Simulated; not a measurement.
**A free sheet of Si: band edges up the ladder**

Aim: the band edges of a free sheet of Si at several levels of theory, all at one geometry, and what each level costs.

Program: an electronic-structure code. Level of theory: DFT PBE+D3(BJ), scalar-relativistic, plane waves, PAW. These are calculated values, not measurements.

That is the level of the relaxation; later steps name their own.

1 further run of the same task is left out (set aside as unsound or not needed).

## Step 1: The structure to begin with

It takes space group P-3m1 (No. 164, trigonal). The conventional cell has a = 3.847 Å, b = 3.847 Å, c = 28.000 Å, α = 90.00°, β = 90.00°, γ = 120.00°. Si (site symmetry 3m) is surrounded by 3 Si at 2.27 Å.

Structure file:

```xyz
2
Lattice="3.8472 0.0000 0.0000 -1.9236 3.3318 0.0000 0.0000 0.0000 28.0000" Properties=species:S:1:pos:R:3 pbc="T T T"
Si    0.0000    2.2212   14.2362
Si    1.9236    1.1106   13.7638
```

This sheet was relaxed beforehand with the same method; its gap on the mesh is none (metal).

## Step 2: Levels with PBE+D3(BJ)

Contents of input.yaml:

```yaml
crystal:
  lattice:
    - [3.8472023568, 0.0, 0.0]
    - [-1.9236011784, 3.3317749745, 0.0]
    - [0.0, 0.0, 28.0]
  atoms:
    - { symbol: Si, position: [0.3333333333, 0.6666666667, 0.5084347959] }
    - { symbol: Si, position: [0.6666666667, 0.3333333333, 0.4915652041] }
  periodic: [true, true, false]
basis:
  ecutwfc: 420
kpoints:
  mp_grid: { grid: [15, 15, 1] }
  band_path:
    path:
      - [0.0, 0.0, 0.0]
      - [0.05, 0.0, 0.0]
      - [0.1, 0.0, 0.0]
      - [0.15, 0.0, 0.0]
      - [0.2, 0.0, 0.0]
      - [0.25, 0.0, 0.0]
      - [0.3, 0.0, 0.0]
      - [0.35, 0.0, 0.0]
      - [0.4, 0.0, 0.0]
      - [0.45, 0.0, 0.0]
      - [0.5, 0.0, 0.0]
      - [0.4833333333, 0.0333333333, 0.0]
      - [0.4666666667, 0.0666666667, 0.0]
      - [0.45, 0.1, 0.0]
      - [0.4333333333, 0.1333333333, 0.0]
      - [0.4166666667, 0.1666666667, 0.0]
      - [0.4, 0.2, 0.0]
      - [0.3833333333, 0.2333333333, 0.0]
      - [0.3666666667, 0.2666666667, 0.0]
      - [0.35, 0.3, 0.0]
      - [0.3333333333, 0.3333333333, 0.0]
      - [0.3, 0.3, 0.0]
      - [0.2666666667, 0.2666666667, 0.0]
      - [0.2333333333, 0.2333333333, 0.0]
      - [0.2, 0.2, 0.0]
      - [0.1666666667, 0.1666666667, 0.0]
      - [0.1333333333, 0.1333333333, 0.0]
      - [0.1, 0.1, 0.0]
      - [0.0666666667, 0.0666666667, 0.0]
      - [0.0333333333, 0.0333333333, 0.0]
    npoints: 1
hamiltonian:
  xc: pbe
  dispersion: d3bj
scf:
  occupations: { method: gaussian, width: 0.1 }
  n_extra_bands: 6
output:
  forces: true
  stress: true
  eigenvalues: true
```

Run with:

```
$ dft run input.yaml --threads 1 --pin off --max-ram 2560MiB --backend cpu --events-out ev --progress --plain --runs-dir out
```

What it wrote:

```text
Warning: RAYON_NUM_THREADS=1 ignored (pool sized by the plan → 1); use --threads N
scf.n_extra_bands = 6 over 4 filled bands (N_el = 8.0): the run solves 10 bands
Engine: dft, x86_64-unknown-linux-gnu
Pseudopotentials: kind: paw
Pseudopotential: Si, paw, valence charge 4, recommended cutoff 420 eV (normal), Si.paw
Functional definition: PBE
  parameter kappa = 0.804
  parameter beta = 0.06672455060314922
  exchange = pbe_x(kappa = kappa, mu = beta*pi^2/3)
  correlation = pbe_c(beta = beta)
Crystal: 2 atoms, lattice volume = 358.904 Å³
Basis set: ecut = 420 eV, 6993 PW (Γ), exchange–correlation on 54×54×384 points (8 copies of the dense FFT grid, shifted against one another)
Bands: 10, of which v1, the nominal top of the filled ones, is band 4 counted from 1 (3 counted from 0)
Symmetry: 12 space group operations
Space group: P-3m1 (ITA 164), of the structure as read, at distance tolerance 7.1e-5 Å
k-points: 27 of 225
Non-local potential: Si, projectors of the file, l = 0: 2, l = 1: 2, l = 2: 2
PAW form: soft (Blöchl's): semilocal exchange-correlation on the pseudo side does not see the compensation charge
PAW one-centre angular grid: Si, 110 points (default); XC on 64 Gauss nodes
Initial density: superposition of atomic densities (neutral atoms: chi_scale 0, normalization atom), corrected by the library's trained network
Initial wavefunctions: pseudopotential atomic-orbital guess
Functional: x = pbe(κ = 0.804, μ = 0.2195149727645171), c = pbe(β = 0.06672455060314922)
SCF iter   1: F=—  HF=-1270.715364 eV  |F-HF|=—  |Δ(HF+E_count)|=         —  Δρ=5.66e-4  dr2=1.72e-3  ethr=1.77e-3  ⟨swp⟩=10.9  Hψ=3375  notcnv=0  defer=2
preconditioner: auto → LDOS  [metal: Δε(μ)=0.000 eV  Ē_g=9.272 eV  σ=0.100 eV  W_gap=0.00  n_scr=12 (ndim 8)  ℏωp=5.5 eV  f_vac=0.805  D(μ)=0.20/eV (n_scr^D=2)  β→1.0]
SCF iter   2: F=—  HF=-1270.719975 eV  |F-HF|=—  |Δ(HF+E_count)|=   4.61e-3  Δρ=1.10e-4  dr2=4.37e-5  ethr=2.15e-5  ⟨swp⟩=3.3  Hψ=801  notcnv=0  defer=37
SCF iter   3: F=—  HF=-1270.720000 eV  |F-HF|=—  |Δ(HF+E_count)|=   2.52e-5  Δρ=1.19e-5  dr2=6.53e-7  ethr=5.47e-7  ⟨swp⟩=2.8  Hψ=378  notcnv=0  defer=37
iter 4 did not close the SCF: its close was put off for the readings that it lacked (scf_convergence_deferred on its scf_iter line)
SCF iter   4: F=-1270.720001 eV  HF=-1270.720001 eV  |F-HF|=4.33e-8  |Δ(HF+E_count)|=   1.16e-6  Δρ=3.56e-6  dr2=6.39e-8  ethr=8.16e-9  ⟨swp⟩=3.4  Hψ=439  notcnv=0  defer=37
iter 5 did not close the SCF: its close was put off for the readings that it lacked (scf_convergence_deferred on its scf_iter line)
SCF iter   5: F=-1270.720001 eV  HF=-1270.720001 eV  |F-HF|=3.90e-9  |Δ(HF+E_count)|=   5.54e-8  Δρ=3.81e-7  dr2=5.82e-10  ethr=7.99e-10  ⟨swp⟩=2.7  Hψ=362  notcnv=0  defer=37
SCF iter   6: F=-1270.720001 eV  HF=-1270.720001 eV  |F-HF|=6.01e-10  |Δ(HF+E_count)|=   3.31e-9  Δρ=5.26e-8  dr2=1.21e-11  ethr=7.27e-12  ⟨swp⟩=12.8  Hψ=2071  notcnv=0
SCF 1 converged in 6 iterations: F = -1270.720001 eV  dr2 = 1.21e-11
NSCF: frozen V_eff on 30 k-points
SCF converged after 6 iterations
Free energy (F): -1270.720001 eV
Harris-Foulkes:  -1270.720001 eV  (|F-HF|=6.01e-10)
Internal energy: -1270.718998 eV  (E = F + TS)
E sigma→0 (E₀):  -1270.719500 eV
Entropy (-TS):   -0.001003 eV (-0.502 meV/atom)
Fermi energy:    -4.589963 eV
--- Per-component energies (eV) ---
  E_band       = -76.178781
  E_kinetic    = 77.962138
  E_local      = -2875.100059  (includes V_loc(G=0)·N_el)
  E_nonlocal   = 52.462451
  E_hartree    = 1382.119105
  E_xc         = -108.633477
  E_vxc        = -91.007929  (∫ρ·V_xc dr)
  E_paw        = -1025.356688  (= ΣΔE_a)
  E_vpaw       = -4.733649  (= ΣTr[D̂ρ^β])
  E_aug_tail   = 0.000013  (compensation charges beyond the density's cutoff)
  E_ewald      = 1226.208711
  E_disp       = -0.381192  (pairwise vdW)
  E_smearing   = -0.001003  (= −TS)
  E_closure    = 0.000000  (closes the sum)
  Σ components = -1270.720001   (vs F -1270.720001, Δ=0.00e0)
--- Forces (eV/Å), atoms counted from 1 ---
  atom   1  Si     0.00000000    -0.00000000     0.00157277
  atom   2  Si     0.00000000     0.00000000    -0.00157277
  max |Σ_I F_I| component: 4.63e-18 eV/Å
--- 2D stress c σ (N/m, compression-positive) ---
        0.014673      -0.000000       0.000000
        0.000000       0.014673       0.000000
        0.000000       0.000000       0.000000
  P = ½ c Tr σ = 0.0147 N/m
--- Band table (eV; the first three rows and the last of 27) ---
  k-point 0: bands = ["-15.7044", "-7.7930", "-5.7850", "-5.7850", "-2.5467", "-2.0672", "-1.5546 (-1.5546°)", "-1.5546 (-1.5546°)", "-0.2712", "0.1725"]
  k-point 1: bands = ["-15.6519", "-7.7545", "-6.1987", "-5.8817", "-2.2441", "-2.0313", "-1.5319 (-1.5318°)", "-1.3574 (-1.3574°)", "-0.2123", "0.2186"]
  k-point 2: bands = ["-15.4951", "-7.7019", "-7.0120", "-6.1226", "-2.2466", "-1.9326", "-0.8652 (-0.8652°)", "-0.8169 (-0.8169°)", "-0.0361", "0.3113"]
  k-point 26: bands = ["-12.4099", "-12.4099", "-9.0626", "-4.5900", "-4.5900", "-0.6000", "1.1325", "1.6228", "1.6228", "2.6522"]
  ° read free of the cell's end (the report's vacuum.weakly_bound_levels)
```

Wall time 10 s (1 thread of Intel Xeon at 2.70GHz, shared host); peak memory 0.51 GiB.

Levels at named points, in eV from the top of the last band filled by count:

```csv
point,band 2,band 3,band 4,band 5,band 6,band 7
Γ,-3.20,-1.20,-1.20,2.04,2.52,3.04
M,-7.19,-2.60,-1.03,0.63,1.16,5.55
K,-7.82,-4.47,0.00,0.00,3.99,5.72
```

## Step 3: Levels with r2SCAN

input.yaml: that of step 2 with these lines changed.

```diff
@@ -10,3 +10,3 @@
 basis:
-  ecutwfc: 420
+  ecutwfc: 500
 kpoints:
@@ -47,4 +47,3 @@
 hamiltonian:
-  xc: pbe
-  dispersion: d3bj
+  xc: r2scan
 scf:
```

Run with:

```
$ dft run input.yaml --threads 1 --pin off --max-ram 2560MiB --backend cpu --events-out ev --progress --plain --runs-dir out
```

What it wrote:

```text
Warning: RAYON_NUM_THREADS=1 ignored (pool sized by the plan → 1); use --threads N
scf.n_extra_bands = 6 over 4 filled bands (N_el = 8.0): the run solves 10 bands
[... 2 set-up lines as earlier in the session ...]
Pseudopotential: Si, paw, valence charge 4, recommended cutoff 500 eV (meta_gga), Si.paw
Functional definition: r2SCAN
  parameter k0 = 0.174
  parameter k1 = 0.065
  parameter a1 = 4.9479
  exchange = r2scan_x(k0 = k0, k1 = k1, a1 = a1)
  correlation = r2scan_c
Crystal: 2 atoms, lattice volume = 358.904 Å³
Basis set: ecut = 500 eV, 8965 PW (Γ), exchange–correlation on 120×120×864 points (64 copies of the dense FFT grid, shifted against one another)
Bands: 10, of which v1, the nominal top of the filled ones, is band 4 counted from 1 (3 counted from 0)
[... 2 set-up lines as earlier in the session ...]
k-points: 27 of 225
[... 2 set-up lines as earlier in the session ...]
PAW frozen core: Si, regenerated for the run's functional (the file was generated under x = pbe(κ = 0.804, μ = 0.2195149727645171), c = pbe(β = 0.06672455060314922))
PAW one-centre angular grid: Si, 302 points (default); XC on 160 Gauss nodes
[... 2 set-up lines as earlier in the session ...]
Functional: x = r2scan, c = r2scan; τ floored in thin density (d = 2e-4 eV/Å³)
SCF iter   1: F=—  HF=-1276.692129 eV  |F-HF|=—  |Δ(HF+E_count)|=         —  Δρ=1.24e-3  dr2=6.22e-3  dr2_τ=1.05e-2  ethr=1.77e-3  ⟨swp⟩=10.3  Hψ=3267  notcnv=0  defer=1
preconditioner: auto → LDOS  [metal: Δε(μ)=0.000 eV  Ē_g=9.831 eV  σ=0.100 eV  W_gap=0.00  n_scr=12 (ndim 8)  ℏωp=5.5 eV  f_vac=0.805  D(μ)=0.20/eV (n_scr^D=2)  β→1.0]
SCF iter   2: F=—  HF=-1276.708395 eV  |F-HF|=—  |Δ(HF+E_count)|=   1.63e-2  Δρ=2.36e-4  dr2=1.77e-4  dr2_τ=1.60e-6  ethr=7.78e-5  ⟨swp⟩=3.6  Hψ=799  notcnv=0  defer=44
SCF iter   3: F=—  HF=-1276.708491 eV  |F-HF|=—  |Δ(HF+E_count)|=   9.62e-5  Δρ=2.04e-5  dr2=2.05e-6  dr2_τ=9.81e-9  ethr=2.22e-6  ⟨swp⟩=3.0  Hψ=384  notcnv=0  defer=44
SCF iter   4: F=—  HF=-1276.708471 eV  |F-HF|=—  |Δ(HF+E_count)|=   1.97e-5  Δρ=3.42e-6  dr2=3.95e-8  dr2_τ=6.83e-10  ethr=2.57e-8  ⟨swp⟩=3.6  Hψ=464  notcnv=0  defer=44
iter 5 did not close the SCF: its close was put off for the readings that it lacked (scf_convergence_deferred on its scf_iter line)
SCF iter   5: F=-1276.708471 eV  HF=-1276.708471 eV  |F-HF|=6.55e-10  |Δ(HF+E_count)|=   8.60e-8  Δρ=5.56e-7  dr2=2.74e-9  dr2_τ=1.63e-11  ethr=4.93e-10  ⟨swp⟩=3.2  Hψ=417  notcnv=0  defer=44
SCF iter   6: F=-1276.708471 eV  HF=-1276.708471 eV  |F-HF|=1.58e-10  |Δ(HF+E_count)|=   1.28e-9  Δρ=7.18e-8  dr2=2.12e-11  dr2_τ=3.03e-13  ethr=3.43e-11  ⟨swp⟩=14.6  Hψ=2357  notcnv=0
SCF 1 converged in 6 iterations: F = -1276.708471 eV  dr2 = 2.12e-11
NSCF: frozen V_eff on 30 k-points
SCF converged after 6 iterations
Free energy (F): -1276.708471 eV
Harris-Foulkes:  -1276.708471 eV  (|F-HF|=1.58e-10)
Internal energy: -1276.707468 eV  (E = F + TS)
E sigma→0 (E₀):  -1276.707970 eV
Entropy (-TS):   -0.001003 eV (-0.502 meV/atom)
Fermi energy:    -4.689180 eV
--- Per-component energies (eV) ---
  E_band       = -78.995054
  E_kinetic    = 77.978356
  E_local      = -2872.970477  (includes V_loc(G=0)·N_el)
  E_nonlocal   = 50.490791
  E_hartree    = 1381.609737
  E_xc         = -101.074333
  E_vxc        = -97.158186  (∫ρ·V_xc dr)
  E_paw        = -1038.797397  (= ΣΔE_a)
  E_vpaw       = -4.737590  (= ΣTr[D̂ρ^β])
  E_aug_tail   = 0.000009  (compensation charges beyond the density's cutoff)
  E_vtau       = 4.182468  (kinetic-family band-sum trace: ∫τ·v_τ [+ j·A + Jᵃ·Aᵃ] dr)
  E_ewald      = 1226.208711
  E_core_change = -0.152866  (= ΣΔE_core)
  E_smearing   = -0.001003  (= −TS)
  E_closure    = 0.000000  (closes the sum)
  Σ components = -1276.708471   (vs F -1276.708471, Δ=0.00e0)
--- Forces (eV/Å), atoms counted from 1 ---
  atom   1  Si     0.00000000    -0.00000000    -0.15622517
  atom   2  Si     0.00000000     0.00000000     0.15622517
  max |Σ_I F_I| component: 9.25e-18 eV/Å
--- 2D stress c σ (N/m, compression-positive) ---
       -0.092839       0.000000       0.000000
        0.000000      -0.092839       0.000000
        0.000000       0.000000       0.000000
  P = ½ c Tr σ = -0.0928 N/m
--- Band table (eV; the first three rows and the last of 27) ---
  k-point 0: bands = ["-16.3671", "-8.0983", "-5.9712", "-5.9712", "-2.1856", "-1.8869 (-1.8869°)", "-1.4522 (-1.4522°)", "-1.4522 (-1.4522°)", "-0.0027", "0.2666"]
  k-point 1: bands = ["-16.3115", "-8.0547", "-6.3852", "-6.0734", "-1.9276 (-1.9276°)", "-1.8508 (-1.8508°)", "-1.3838 (-1.3838°)", "-1.2429 (-1.2429°)", "0.0570", "0.3195"]
  k-point 2: bands = ["-16.1457", "-7.9761", "-7.2375", "-6.3285", "-2.0666", "-1.7527 (-1.7527°)", "-0.6692 (-0.6692°)", "-0.5566 (-0.5566°)", "0.2362", "0.4581"]
  k-point 26: bands = ["-12.8807", "-12.8807", "-9.3991", "-4.6892", "-4.6892", "-0.4180", "1.4123", "2.0004", "2.0004", "3.1289"]
  ° read free of the cell's end (the report's vacuum.weakly_bound_levels)
```

Run time: 29 s. Hardware: 1 thread of Intel Xeon at 2.70GHz, shared host; peak memory 1.3 GiB.

Levels at named points, in eV from the top of the last band filled by count:

```csv
point,band 2,band 3,band 4,band 5,band 6,band 7
Γ,-3.41,-1.28,-1.28,2.50,2.80,3.24
M,-7.53,-2.77,-1.09,0.68,1.39,5.98
K,-8.19,-4.71,0.00,0.00,4.27,6.10
```

## Step 4: Relaxing again with PBE

Contents of input.yaml:

```yaml
crystal:
  lattice:
    - [3.8472023568, 0.0, 0.0]
    - [-1.9236011784, 3.3317749745, 0.0]
    - [0.0, 0.0, 28.0]
  atoms:
    - { symbol: Si, position: [0.3333333333, 0.6666666667, 0.5084347959] }
    - { symbol: Si, position: [0.6666666667, 0.3333333333, 0.4915652041] }
  periodic: [true, true, false]
basis:
  ecutwfc: 420
kpoints:
  mp_grid: { grid: [15, 15, 1] }
hamiltonian:
  xc: pbe
scf:
  occupations: { method: gaussian, width: 0.1 }
output:
  forces: true
  stress: true
  eigenvalues: true
  write_density: true
  write_potential: true
  elf: true
  volumetric_format: npy
relax:
  adjacent_minimum: "off"
  f_tol: 0.005
  max_steps: 50
  cell: { stress_2d_tol: 0.02 }
```

Run with:

```
$ dft run input.yaml --threads 1 --pin off --max-ram 2560MiB --backend cpu --events-out ev --progress --plain --runs-dir out
```

What it wrote, cut to the lines that bear on the results:

```text
Warning: RAYON_NUM_THREADS=1 ignored (pool sized by the plan → 1); use --threads N
[...]
[... 3 set-up lines as earlier in the session ...]
[...]
Crystal: 2 atoms, lattice volume = 358.904 Å³
Basis set: ecut = 420 eV, 6993 PW (Γ), exchange–correlation on 54×54×384 points (8 copies of the dense FFT grid, shifted against one another)
[...]
  F+E_penalty+E_count = -1270.34093412 eV   max|allowed force component| = 1.005e-3 eV/Å   (the final SCF, on the basis selected at the relaxed cell)
  cell:  # Å, volume = 362.8052 Å³
    - [3.8680529468913263, 0.0, -3.607738312074148e-128]
    - [-1.9340264734456631, 3.3498321151911488, -4.623981008863554e-128]
    - [-2.6257176870186697e-127, -5.401919577253168e-127, 28.0]
  atoms:
    - { symbol: Si, position: [0.3333333333333333, 0.6666666666666666, 0.5080945854424582] }
    - { symbol: Si, position: [0.6666666666666666, 0.3333333333333333, 0.49190541455754166] }
```

Wall time 28 s (1 thread of Intel Xeon at 2.70GHz, shared host); peak memory 0.55 GiB.

Step by step:

```
step  energy from step 1 (eV/cell)  largest force component (eV/Å)  pressure (GPa)  volume (Å³)
   1                        0.0000                          0.0026             n/a       358.90
   2                       -0.0017                          0.0021             n/a       361.16
   3                       -0.0021                          0.0010             n/a       362.81
   4                       -0.0021                          0.0010             n/a       362.81
```

Step 1 is the start. Step 4 repeats the geometry before it on a plane-wave basis chosen anew for that cell, so its energy need not be comparable with the rows above.

|  | before | after | change |
| --- | --- | --- | --- |
| a (Å) | 3.847 | 3.868 | +0.5 % |
| b (Å) | 3.847 | 3.868 | +0.5 % |
| shortest distance (Å) | 2.271 | 2.279 | +0.3 % |
| space group (0.01 Å) | P-3m1 | P-3m1 | same |

Forces and stress were held to the start's 12 operations: a distortion of lower symmetry was not tested.

(Part 1 of 3 ends here.)
